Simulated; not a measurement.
# CaLuH5: one candidate of a structure search, part 3 of 3

Where does this trial cell of CaLuH5 go when cell and atoms are let free?

DFT PBE, scalar-relativistic, plane waves, PAW.

**4. Relaxation on the finer mesh**

The end of the coarse run is made exact in the group found at a tolerance of 0.06 Å and reduced to its primitive cell.

input.yaml

```yaml
crystal:
  lattice:
    - [0.0, 3.3649253555, 3.3649253555]
    - [3.3649253555, 0.0, 3.3649253555]
    - [3.3649253555, 3.3649253555, 0.0]
  atoms:
    - { symbol: Ca, position: [0.75, 0.75, 0.75] }
    - { symbol: Lu, position: [0.0, 0.0, 0.0] }
    - { symbol: H, position: [0.5, 0.5, 0.5] }
    - { symbol: H, position: [0.3814570663, 0.8556288011, 0.3814570663] }
    - { symbol: H, position: [0.3814570663, 0.3814570663, 0.3814570663] }
    - { symbol: H, position: [0.8556288011, 0.3814570663, 0.3814570663] }
    - { symbol: H, position: [0.3814570663, 0.3814570663, 0.8556288011] }
basis:
  ecutwfc: 420
kpoints:
  mp_grid: { grid: [10, 10, 10] }
hamiltonian:
  xc: pbe
scf:
  occupations: { method: gaussian, width: 0.1 }
output:
  forces: true
  stress: true
  eigenvalues: true
  write_density: true
  write_potential: true
  elf: true
  volumetric_format: npy
relax:
  adjacent_minimum: "off"
  f_tol: 0.01
  max_steps: 80
  cell: { stress_tol: 0.05 }
```

Run with:

```
> dft run input.yaml --threads 1 --pin off --max-ram 2048MiB --backend cpu --events-out ev --progress --plain --runs-dir out
```

The program printed:

```text
Warning: RAYON_NUM_THREADS=1 ignored (pool sized by the plan → 1); use --threads N
Engine: dft, x86_64-unknown-linux-gnu
Pseudopotentials: kind: paw
Pseudopotential: Ca, paw, valence charge 10, recommended cutoff 420 eV (normal), Ca.paw
Pseudopotential: Lu, paw, valence charge 25, recommended cutoff 420 eV (normal), Lu.paw
Pseudopotential: H, paw, valence charge 1, recommended cutoff 420 eV (normal), H.paw
Functional definition: PBE
  parameter kappa = 0.804
  parameter beta = 0.06672455060314922
  exchange = pbe_x(kappa = kappa, mu = beta*pi^2/3)
  correlation = pbe_c(beta = beta)
Crystal: 7 atoms, lattice volume = 76.200 Å³
Basis set: ecut = 420 eV, 1459 PW (Γ), exchange–correlation on 64×64×64 points (8 copies of the dense FFT grid, shifted against one another)
Bands: 27, of which v1, the nominal top of the filled ones, is band 20 counted from 1 (19 counted from 0)
Symmetry: 24 space group operations
Space group: F-43m (ITA 216), of the structure as read, at distance tolerance 4.2e-5 Å
k-points: 47 of 1000 (time reversal used)
Non-local potential: Ca, projectors of the file, l = 0: 3, l = 1: 2, l = 2: 2
Non-local potential: Lu, projectors of the file, l = 0: 3, l = 1: 2, l = 2: 2, l = 3: 3
Non-local potential: H, projectors of the file, l = 0: 2, l = 1: 1
PAW form: soft (Blöchl's): semilocal exchange-correlation on the pseudo side does not see the compensation charge
PAW one-centre angular grid: Ca, 110 points (default); XC on 64 Gauss nodes
PAW one-centre angular grid: Lu, 590 points (default); XC on 64 Gauss nodes
PAW one-centre angular grid: H, 110 points (default); XC on 64 Gauss nodes
Initial density: superposition of atomic densities (neutral atoms: chi_scale 0, normalization atom), corrected by the library's trained network
Initial wavefunctions: pseudopotential atomic-orbital guess
Functional: x = pbe(κ = 0.804, μ = 0.2195149727645171), c = pbe(β = 0.06672455060314922)
SCF iter   1: F=—  HF=-16623.706006 eV  |F-HF|=—  |Δ(HF+E_count)|=         —  Δρ=5.53e-3  dr2=2.43e-2  ethr=1.77e-3  ⟨swp⟩=8.0  Hψ=7275  notcnv=0
preconditioner: auto → Kerker (q_TF=auto, 2.450 Å⁻¹)  [metal: Δε(μ)=0.008 eV  Ē_g=10.553 eV  σ=0.100 eV  W_gap=0.04  n_scr=14 (ndim 8)  ℏωp=23.3 eV  f_vac=0.000  D(μ)=3.18/eV (n_scr^D=26)]
SCF iter   2: F=—  HF=-16623.699852 eV  |F-HF|=—  |Δ(HF+E_count)|=   6.15e-3  Δρ=3.58e-3  dr2=1.04e-2  ethr=6.07e-5  ⟨swp⟩=2.1  Hψ=2499  notcnv=0  defer=10
SCF iter   3: F=—  HF=-16623.703593 eV  |F-HF|=—  |Δ(HF+E_count)|=   3.74e-3  Δρ=2.61e-3  dr2=3.19e-3  ethr=2.60e-5  ⟨swp⟩=2.4  Hψ=2243  notcnv=0  defer=12
SCF iter   4: F=—  HF=-16623.699086 eV  |F-HF|=—  |Δ(HF+E_count)|=   4.51e-3  Δρ=7.97e-4  dr2=3.69e-4  ethr=7.98e-6  ⟨swp⟩=3.1  Hψ=2975  notcnv=0  defer=51
SCF iter   5: F=—  HF=-16623.699250 eV  |F-HF|=—  |Δ(HF+E_count)|=   1.65e-4  Δρ=2.16e-4  dr2=5.18e-5  ethr=9.22e-7  ⟨swp⟩=2.1  Hψ=1986  notcnv=0  defer=51
SCF iter   6: F=—  HF=-16623.699199 eV  |F-HF|=—  |Δ(HF+E_count)|=   5.14e-5  Δρ=1.07e-4  dr2=8.13e-6  ethr=1.30e-7  ⟨swp⟩=2.2  Hψ=2204  notcnv=0  defer=51
SCF iter   7: F=—  HF=-16623.699194 eV  |F-HF|=—  |Δ(HF+E_count)|=   4.56e-6  Δρ=2.87e-5  dr2=1.10e-6  ethr=2.03e-8  ⟨swp⟩=2.0  Hψ=2120  notcnv=0  defer=51
SCF iter   8: F=—  HF=-16623.699194 eV  |F-HF|=—  |Δ(HF+E_count)|=   2.48e-7  Δρ=2.51e-5  dr2=2.82e-7  ethr=2.74e-9  ⟨swp⟩=2.0  Hψ=1828  notcnv=0  defer=51
SCF iter   9: F=—  HF=-16623.699194 eV  |F-HF|=—  |Δ(HF+E_count)|=   1.77e-7  Δρ=9.88e-6  dr2=4.35e-8  ethr=2.50e-10  ⟨swp⟩=17.2  Hψ=14243  notcnv=0
SCF iter  10: F=-16623.699194 eV  HF=-16623.699194 eV  |F-HF|=1.80e-9  |Δ(HF+E_count)|=   5.32e-8  Δρ=7.15e-7  dr2=3.99e-10  ethr=1.09e-10  ⟨swp⟩=11.5  Hψ=10776  notcnv=0
SCF 1 converged in 10 iterations: F = -16623.699194 eV  dr2 = 3.99e-10
relax step   1: F+E_penalty+E_count = -16623.69919381 eV  Δ(F+E_penalty+E_count) = +0.000e0 eV  max|allowed force component| = 3.026e-2 eV/Å  Δτ_max = 0.0000 Å  P = +0.046 GPa  Ω = 76.200 Å³  (10 SCF iters, dr2 threshold 1.00e-7 eV, accepted)
Crystal: 7 atoms, lattice volume = 76.913 Å³
Initial density: handed on by an earlier stage of this run
Initial wavefunctions: those handed on with the density
iter 1 solved again at ethr=4.20e-6 eV; its pass at ethr=3.10e-3 eV (dr2=1.68e-3 eV) is discarded
SCF iter   1: F=—  HF=-16623.700570 eV  |F-HF|=—  |Δ(HF+E_count)|=         —  Δρ=1.15e-3  dr2=1.39e-3  ethr=4.20e-6  ⟨swp⟩=3.0  Hψ=7914  notcnv=0
preconditioner: auto → Kerker (q_TF=auto, 2.447 Å⁻¹)  [metal: Δε(μ)=0.021 eV  Ē_g=10.636 eV  σ=0.100 eV  W_gap=0.12  n_scr=14 (ndim 8)  ℏωp=23.2 eV  f_vac=0.000  D(μ)=3.11/eV (n_scr^D=26)]
SCF iter   2: F=—  HF=-16623.700312 eV  |F-HF|=—  |Δ(HF+E_count)|=   2.58e-4  Δρ=6.16e-4  dr2=4.58e-4  ethr=3.47e-6  ⟨swp⟩=2.5  Hψ=1838  notcnv=0
SCF iter   3: F=—  HF=-16623.700285 eV  |F-HF|=—  |Δ(HF+E_count)|=   2.64e-5  Δρ=2.85e-4  dr2=6.03e-5  ethr=1.14e-6  ⟨swp⟩=2.0  Hψ=1849  notcnv=0
SCF iter   4: F=—  HF=-16623.700181 eV  |F-HF|=—  |Δ(HF+E_count)|=   1.04e-4  Δρ=1.32e-4  dr2=1.05e-5  ethr=1.51e-7  ⟨swp⟩=3.0  Hψ=2505  notcnv=0
SCF iter   5: F=—  HF=-16623.700178 eV  |F-HF|=—  |Δ(HF+E_count)|=   3.29e-6  Δρ=3.40e-5  dr2=1.00e-6  ethr=2.64e-8  ⟨swp⟩=2.0  Hψ=2153  notcnv=0
SCF iter   6: F=—  HF=-16623.700177 eV  |F-HF|=—  |Δ(HF+E_count)|=   3.90e-7  Δρ=1.37e-5  dr2=1.66e-7  ethr=2.51e-9  ⟨swp⟩=2.3  Hψ=2175  notcnv=0
SCF iter   7: F=-16623.700177 eV  HF=-16623.700177 eV  |F-HF|=4.80e-9  |Δ(HF+E_count)|=   4.95e-8  Δρ=6.20e-6  dr2=2.74e-8  ethr=1.43e-10  ⟨swp⟩=12.7  Hψ=12237  notcnv=0
SCF 2 converged in 7 iterations: F = -16623.700177 eV  dr2 = 2.74e-8
  Residual-converged pass: ⟨swp⟩=1.1  Hψ=1460  notcnv=0  max |occ|·‖R‖ = 7.0e-9 eV (tolerance 1.0e-8 eV)  dr2=2.74e-8  dr2_onsite=4.47e-9  max |Δocc| = 7.3e-12
relax step   2: F+E_penalty+E_count = -16623.70017719 eV  Δ(F+E_penalty+E_count) = -9.834e-4 eV  max|allowed force component| = 1.124e-2 eV/Å  Δτ_max = 0.0236 Å  P = -0.038 GPa  Ω = 76.913 Å³  energy of the carried Pulay correction = -6.153e-4 eV  (7 SCF iters, dr2 threshold 5.72e-8 eV, accepted)
Crystal: 7 atoms, lattice volume = 76.683 Å³
iter 1 solved again at ethr=3.45e-7 eV; its pass at ethr=3.10e-3 eV (dr2=1.38e-4 eV) is discarded
SCF iter   1: F=—  HF=-16623.700690 eV  |F-HF|=—  |Δ(HF+E_count)|=         —  Δρ=3.30e-4  dr2=1.11e-4  ethr=3.45e-7  ⟨swp⟩=3.0  Hψ=7574  notcnv=0
preconditioner: auto → Kerker (q_TF=auto, 2.448 Å⁻¹)  [metal: Δε(μ)=0.014 eV  Ē_g=10.624 eV  σ=0.100 eV  W_gap=0.08  n_scr=14 (ndim 8)  ℏωp=23.2 eV  f_vac=0.000  D(μ)=3.13/eV (n_scr^D=26)]
SCF iter   2: F=—  HF=-16623.700668 eV  |F-HF|=—  |Δ(HF+E_count)|=   2.21e-5  Δρ=1.76e-4  dr2=3.61e-5  ethr=2.77e-7  ⟨swp⟩=2.6  Hψ=1972  notcnv=0
SCF iter   3: F=—  HF=-16623.700662 eV  |F-HF|=—  |Δ(HF+E_count)|=   5.40e-6  Δρ=7.90e-5  dr2=4.55e-6  ethr=9.02e-8  ⟨swp⟩=2.0  Hψ=1826  notcnv=0
SCF iter   4: F=—  HF=-16623.700655 eV  |F-HF|=—  |Δ(HF+E_count)|=   7.79e-6  Δρ=3.76e-5  dr2=7.54e-7  ethr=1.14e-8  ⟨swp⟩=3.0  Hψ=2490  notcnv=0
SCF iter   5: F=—  HF=-16623.700655 eV  |F-HF|=—  |Δ(HF+E_count)|=   9.10e-8  Δρ=1.05e-5  dr2=7.78e-8  ethr=1.88e-9  ⟨swp⟩=2.1  Hψ=2168  notcnv=0
SCF iter   6: F=—  HF=-16623.700655 eV  |F-HF|=—  |Δ(HF+E_count)|=   4.55e-8  Δρ=3.48e-6  dr2=9.79e-9  ethr=1.94e-10  ⟨swp⟩=2.1  Hψ=2216  notcnv=0
SCF iter   7: F=-16623.700655 eV  HF=-16623.700655 eV  |F-HF|=1.70e-9  |Δ(HF+E_count)|=   4.19e-9  Δρ=2.08e-6  dr2=2.54e-9  ethr=1.97e-11  ⟨swp⟩=9.7  Hψ=9409  notcnv=0
SCF 3 converged in 7 iterations: F = -16623.700655 eV  dr2 = 2.54e-9
relax step   3: F+E_penalty+E_count = -16623.70065468 eV  Δ(F+E_penalty+E_count) = -4.775e-4 eV  max|allowed force component| = 2.315e-4 eV/Å  Δτ_max = 0.0066 Å  P = -0.002 GPa  Ω = 76.683 Å³  energy of the carried Pulay correction = -4.178e-4 eV  (7 SCF iters, dr2 threshold 7.89e-9 eV, accepted)
Initial wavefunctions: pseudopotential atomic-orbital guess (no wavefunctions were taken with the density)
iter 1 solved again at ethr=1.78e-7 eV; its pass at ethr=3.10e-3 eV (dr2=7.11e-5 eV) is discarded
SCF iter   1: F=—  HF=-16623.701042 eV  |F-HF|=—  |Δ(HF+E_count)|=         —  Δρ=6.53e-5  dr2=9.22e-8  ethr=1.78e-7  ⟨swp⟩=4.9  Hψ=12215  notcnv=0
preconditioner: auto → Kerker (q_TF=auto, 2.448 Å⁻¹)  [metal: Δε(μ)=0.014 eV  Ē_g=10.627 eV  σ=0.100 eV  W_gap=0.08  n_scr=14 (ndim 8)  ℏωp=23.2 eV  f_vac=0.000  D(μ)=3.13/eV (n_scr^D=26)]
SCF iter   2: F=—  HF=-16623.701056 eV  |F-HF|=—  |Δ(HF+E_count)|=   1.41e-5  Δρ=3.33e-5  dr2=2.51e-8  ethr=2.30e-10  ⟨swp⟩=3.5  Hψ=3247  notcnv=0
SCF iter   3: F=—  HF=-16623.701062 eV  |F-HF|=—  |Δ(HF+E_count)|=   6.02e-6  Δρ=6.56e-6  dr2=2.02e-8  ethr=6.27e-11  ⟨swp⟩=3.0  Hψ=2593  notcnv=0  recentre
SCF iter   4: F=—  HF=-16623.701062 eV  |F-HF|=—  |Δ(HF+E_count)|=   1.10e-8  Δρ=1.63e-6  dr2=1.05e-9  ethr=5.04e-11  ⟨swp⟩=2.8  Hψ=2490  notcnv=0
SCF iter   5: F=-16623.701062 eV  HF=-16623.701062 eV  |F-HF|=2.18e-11  |Δ(HF+E_count)|=   2.21e-9  Δρ=3.06e-7  dr2=6.39e-11  ethr=1.00e-12  ⟨swp⟩=8.2  Hψ=10637  notcnv=0
SCF 4 converged in 5 iterations: F = -16623.701062 eV  dr2 = 6.39e-11
relax step   4: F+E_penalty+E_count = -16623.70106189 eV  Δ(F+E_penalty+E_count) = -4.072e-4 eV  max|allowed force component| = 2.484e-4 eV/Å  Δτ_max = 0.0000 Å  P = +0.003 GPa  Ω = 76.683 Å³  stress off target by 2.63e-3 GPa  SCF on the basis re-selected at this cell (its energy is not comparable with the rows above)  (5 SCF iters)
basis re-selected at this cell: Δ(F+E_penalty+E_count) = -4.072e-4 eV, ΔP = +0.005 GPa vs the last step (what re-selecting the basis moved, of the pressure what is left beyond the Pulay correction that the steps carried, after the strain that the cell walked since its last selection, with what the two solves' SCF thresholds leave and, on support functions, any second-order correction that the steps lacked; it is no measure of the basis error at this ecutwfc). This SCF's stress stands 2.63e-3 GPa from its target on what of the cell is left free (relax.cell.stress_tol is 5.00e-2 GPa) and its largest allowed force component is 2.48e-4 eV/Å (relax.f_tol is 1.00e-2 eV/Å): within both
SCF converged after 5 iterations
Free energy (F): -16623.701062 eV
Harris-Foulkes:  -16623.701062 eV  (|F-HF|=2.18e-11)
Internal energy: -16623.685428 eV  (E = F + TS)
E sigma→0 (E₀):  -16623.693245 eV
Entropy (-TS):   -0.015633 eV (-2.233 meV/atom)
Fermi energy:    8.989117 eV
--- Per-component energies (eV) ---
  E_band       = -277.028204
  E_kinetic    = 756.573726
  E_local      = -8651.644883  (includes V_loc(G=0)·N_el)
  E_nonlocal   = 649.702979
  E_hartree    = 3584.270118
  E_xc         = -397.388539
  E_vxc        = -483.958373  (∫ρ·V_xc dr)
  E_paw        = -8235.655358  (= ΣΔE_a)
  E_vpaw       = 283.762275  (= ΣTr[D̂ρ^β])
  E_aug_tail   = -0.004585  (compensation charges beyond the density's cutoff)
  E_ewald      = -4329.538886
  E_smearing   = -0.015633  (= −TS)
  E_closure    = -0.000000  (closes the sum)
  Σ components = -16623.701062   (vs F -16623.701062, Δ=0.00e0)
--- Forces (eV/Å), atoms counted from 1 ---
  atom   1  Ca     0.00000000     0.00000000     0.00000000
  atom   2  Lu    -0.00000000    -0.00000000    -0.00000000
  atom   3  H     -0.00000000    -0.00000000    -0.00000000
  atom   4  H     -0.00024835     0.00024835    -0.00024835
  atom   5  H      0.00024835     0.00024835     0.00024835
  atom   6  H      0.00024835    -0.00024835    -0.00024835
  atom   7  H     -0.00024835    -0.00024835     0.00024835
  max |Σ_I F_I| component: 5.75e-18 eV/Å
--- Stress (GPa, compression-positive) ---
        0.002628       0.000000       0.000000
        0.000000       0.002628       0.000000
        0.000000       0.000000       0.002628
  P = ⅓ Tr σ = 0.0026 GPa (0.026 kbar)
--- Band table (eV; the first three rows and the last of 47) ---
  k-point 0: bands = ["-48.7651", "-32.7239", "-19.4507", "-19.4507", "-19.4507", "-13.8109", "-13.8109", "-13.8109", "-0.5767", "2.4881", "2.4962", "2.4962", "2.4962", "2.5037", "2.5037", "2.5037", "6.6615", "6.6615", "6.6615", "7.8449", "8.7469", "8.7469", "10.1098", "10.1098", "10.1098", "11.6856", "11.6856"]
  k-point 1: bands = ["-48.7651", "-32.7241", "-19.4513", "-19.4513", "-19.4512", "-13.8127", "-13.8100", "-13.8100", "-0.4944", "2.4883", "2.4954", "2.4967", "2.4967", "2.5030", "2.5030", "2.5038", "6.1716", "6.5612", "6.5612", "8.1688", "8.9535", "8.9535", "10.0034", "10.0895", "10.0895", "11.7339", "11.7339"]
  k-point 2: bands = ["-48.7650", "-32.7245", "-19.4529", "-19.4529", "-19.4524", "-13.8175", "-13.8079", "-13.8079", "-0.2640", "2.4888", "2.4937", "2.4972", "2.4972", "2.5019", "2.5019", "2.5039", "5.3409", "6.3589", "6.3589", "8.4000", "9.4170", "9.4170", "10.0786", "10.0786", "10.1579", "11.8709", "11.8709"]
  k-point 46: bands = ["-48.7647", "-32.7261", "-19.4695", "-19.4657", "-19.4402", "-13.8384", "-13.8017", "-13.7930", "0.6801", "2.4882", "2.4888", "2.4952", "2.4977", "2.5024", "2.5039", "2.5091", "3.9253", "5.7425", "6.1096", "8.5044", "8.9943", "9.8102", "9.9632", "10.8574", "11.5839", "11.9183", "12.6933"]
--- Relaxed structure (3 steps of the walk, 3 accepted, 1 SCFs on fresh bases) ---
  F+E_penalty+E_count = -16623.70106189 eV   max|allowed force component| = 2.484e-4 eV/Å   (the final SCF, on the basis selected at the relaxed cell)
  cell:  # Å, volume = 76.6832 Å³
    - [-3.8215290246716945e-35, 3.3720201839976407, 3.3720201839976407]
    - [3.3720201839976407, 8.152595252632945e-34, 3.3720201839976407]
    - [3.3720201839976407, 3.3720201839976407, 3.948913325494083e-34]
  atoms:
    - { symbol: Ca, position: [0.7500000000000001, 0.7500000000000001, 0.7500000000000001] }
    - { symbol: Lu, position: [-2.0253005235481481e-19, 3.68236458826934e-20, 1.2888276058942746e-19] }
    - { symbol: H, position: [0.5000000000000001, 0.5000000000000001, 0.5000000000000001] }
    - { symbol: H, position: [0.3829199536239638, 0.851240139128109, 0.3829199536239638] }
    - { symbol: H, position: [0.3829199536239638, 0.3829199536239638, 0.3829199536239638] }
    - { symbol: H, position: [0.851240139128109, 0.3829199536239638, 0.3829199536239638] }
    - { symbol: H, position: [0.3829199536239638, 0.3829199536239638, 0.851240139128109] }
```

Wall time 45 s (1 thread of Intel Xeon Platinum 8488C (Sapphire Rapids), shared host); peak memory 0.56 GiB.

Relaxation path:

| step | E - E(step 1) (eV/cell) | largest force component (eV/Å) | pressure (GPa) | volume (Å³) |
| --- | --- | --- | --- | --- |
| 1 | 0.0000 | 0.0303 | 0.05 | 76.20 |
| 2 | -0.0010 | 0.0112 | -0.04 | 76.91 |
| 3 | -0.0015 | 0.0002 | 0.00 | 76.68 |
| 4 | -0.0019 | 0.0002 | 0.00 | 76.68 |

Step 1 is the start. Step 4 repeats the geometry before it on a plane-wave basis chosen anew for that cell, so its energy need not be comparable with the rows above.

Lengths and angles in the start's conventional setting:

|  | before | after | change |
| --- | --- | --- | --- |
| a (Å) | 6.730 | 6.744 | +0.2 % |
| b (Å) | 6.730 | 6.744 | +0.2 % |
| c (Å) | 6.730 | 6.744 | +0.2 % |
| volume (Å³/atom) | 10.89 | 10.95 | +0.6 % |
| shortest distance (Å) | 1.382 | 1.368 | -1.0 % |
| space group (0.01 Å) | F-43m | F-43m | same |

Forces and stress were held to the start's 24 operations: a distortion of lower symmetry was not tested.

The maps below are laid out on this run's own conventional cell (a, b, c = 6.744, 6.744, 6.744 Å).

Density in a lattice plane of the grid's cell (edges 6.74 and 6.74 Å, at 0.000 of the third edge), which holds Lu and H.

Values in e/Å³, 12 rows by 12 columns:
```
 8.83  2.20  0.21  0.11  0.16  0.24  0.33  0.24  0.16  0.11  0.21  2.19
 0.35  0.21  0.11  0.10  0.14  0.16  0.14  0.16  0.14  0.10  0.11  0.21
 0.11  0.11  0.10  0.08  0.10  0.11  0.11  0.11  0.10  0.08  0.10  0.11
 0.14  0.16  0.14  0.10  0.11  0.21  0.35  0.21  0.11  0.10  0.14  0.16
 0.33  0.24  0.16  0.11  0.21  2.20  8.83  2.19  0.21  0.11  0.16  0.24
 1.27  0.33  0.14  0.11  0.35  8.83 47.56  8.83  0.35  0.11  0.14  0.33
 0.33  0.24  0.16  0.11  0.21  2.19  8.83  2.20  0.21  0.11  0.16  0.24
 0.14  0.16  0.14  0.10  0.11  0.21  0.35  0.21  0.11  0.10  0.14  0.16
 0.11  0.11  0.10  0.08  0.10  0.11  0.11  0.11  0.10  0.08  0.10  0.11
 0.35  0.21  0.11  0.10  0.14  0.16  0.14  0.16  0.14  0.10  0.11  0.21
 8.83  2.19  0.21  0.11  0.16  0.24  0.33  0.24  0.16  0.11  0.21  2.20
47.56  8.83  0.35  0.11  0.14  0.33  1.27  0.33  0.14  0.11  0.35  8.83
```
Columns run along the first of these edges and rows up along the second, over one cell in 12 and 12 even steps from the bottom left corner. Atoms in the plane (fractional): Lu at (0.00, 0.00), Lu at (0.50, 0.50), H at (0.00, 0.50), H at (0.50, 0.00).

ELF in the same plane.

Values, 12 rows by 12 columns:
```
0.85 0.65 0.13 0.28 0.50 0.52 0.60 0.52 0.50 0.28 0.13 0.65
0.19 0.13 0.19 0.27 0.55 0.50 0.24 0.50 0.55 0.27 0.19 0.13
0.20 0.28 0.27 0.18 0.27 0.28 0.20 0.28 0.27 0.18 0.27 0.28
0.24 0.50 0.55 0.27 0.19 0.13 0.19 0.13 0.19 0.27 0.55 0.50
0.60 0.52 0.50 0.28 0.13 0.65 0.85 0.65 0.13 0.28 0.50 0.52
0.97 0.60 0.24 0.20 0.19 0.85 0.80 0.85 0.19 0.20 0.24 0.60
0.60 0.52 0.50 0.28 0.13 0.65 0.85 0.65 0.13 0.28 0.50 0.52
0.24 0.50 0.55 0.27 0.19 0.13 0.19 0.13 0.19 0.27 0.55 0.50
0.20 0.28 0.27 0.18 0.27 0.28 0.20 0.28 0.27 0.18 0.27 0.28
0.19 0.13 0.19 0.27 0.55 0.50 0.24 0.50 0.55 0.27 0.19 0.13
0.85 0.65 0.13 0.28 0.50 0.52 0.60 0.52 0.50 0.28 0.13 0.65
0.80 0.85 0.19 0.20 0.24 0.60 0.97 0.60 0.24 0.20 0.19 0.85
```
Columns run along the first of these edges and rows up along the second, over one cell in 12 and 12 even steps from the bottom left corner. Atoms in the plane (fractional): Lu at (0.00, 0.00), Lu at (0.50, 0.50), H at (0.00, 0.50), H at (0.50, 0.00).

Both are smooth fields of the valence electrons: close to the nuclei they are not physical.

The highest ELF values outside the cores: 1.00 at H.

**5. Variant: xc pbesol, mixing.algorithm broyden, mixing.beta 0.3, accuracy low, ecutwfc left out**

input.yaml

```yaml
crystal:
  lattice:
    - [0.0, 3.372020184, 3.372020184]
    - [3.372020184, 0.0, 3.372020184]
    - [3.372020184, 3.372020184, 0.0]
  atoms:
    - { symbol: Ca, position: [0.75, 0.75, 0.75] }
    - { symbol: Lu, position: [0.0, 0.0, 0.0] }
    - { symbol: H, position: [0.5, 0.5, 0.5] }
    - { symbol: H, position: [0.3829199536, 0.8512401391, 0.3829199536] }
    - { symbol: H, position: [0.3829199536, 0.3829199536, 0.3829199536] }
    - { symbol: H, position: [0.8512401391, 0.3829199536, 0.3829199536] }
    - { symbol: H, position: [0.3829199536, 0.3829199536, 0.8512401391] }
kpoints:
  mp_grid: { grid: [10, 10, 10] }
hamiltonian:
  xc: pbesol
scf:
  occupations: { method: gaussian, width: 0.1 }
  mixing: { algorithm: broyden, beta: 0.3 }
output:
  forces: true
  eigenvalues: true
  stress: true
accuracy: low
```

Run with:

```
> dft run input.yaml --threads 1 --pin off --max-ram 2048MiB --backend cpu --events-out ev --progress --plain --runs-dir out
```

The program printed, shortened:

```text
Warning: RAYON_NUM_THREADS=1 ignored (pool sized by the plan → 1); use --threads N
[...]
[... 4 set-up lines as earlier in the session ...]
Functional definition: PBEsol
[...]
Crystal: 7 atoms, lattice volume = 76.683 Å³
[...]
  atom   4  H      0.01099367    -0.01099367     0.01099367
  atom   5  H     -0.01099367    -0.01099367    -0.01099367
  atom   6  H     -0.01099367     0.01099367     0.01099367
  atom   7  H      0.01099367     0.01099367    -0.01099367
[...]
--- Stress (GPa, compression-positive) ---
       -2.238305      -0.000000       0.000000
       -0.000000      -2.238305       0.000000
        0.000000       0.000000      -2.238305
  P = ⅓ Tr σ = -2.2383 GPa (-22.383 kbar)
--- Band table (eV; the first three rows and the last of 47) ---
[... band rows left out ...]
[...]
```

Run time: 9.2 s. Hardware: 1 thread of Intel Xeon Platinum 8488C (Sapphire Rapids), shared host; peak memory 0.53 GiB.

| run | ending | energy change | pressure (GPa) | gap (eV) | force (eV/Å) | cycles | time |
| --- | --- | --- | --- | --- | --- | --- | --- |
| step 4 | converged | - | 0.0 | 0.00 | 0.00 | - | 45 s |
| variant | converged | not comparable | -2.2 | 0.00 | 0.02 | 11 | 9.2 s |

Total energies don't compare across a change of functional; the pressure goes from 0.0 to -2.2 GPa. At this fixed cell a lower pressure means that this functional prefers a smaller volume than the reference.

**6. What came out**

The summary covers parts 1 to 3. Changes of volume or cell count from the first structure of part 1.

| quantity | value |
| --- | --- |
| symmetry at the end (tolerance 0.05 Å) | space group F-43m (No. 216) |
| conventional cell | a = 6.744 Å, b = 6.744 Å, c = 6.744 Å, α = 90.00°, β = 90.00°, γ = 90.00° |
| volume | 10.95 Å³/atom |
| energy over the elements (uncorrected; H, N, O, F and Cl as molecules) | +0.71 eV/atom |
| gap on the mesh | none (metal) |

**Reading.** The space group F-43m (No. 216) is kept, and the volume per atom shrinks by 25.3 % from the first guess. The formation energy is positive, so the separate elements lie lower. No finished test with a distortion of lower symmetry is shown, so the end may be a saddle point. The runs treat Lu without spin-orbit coupling.
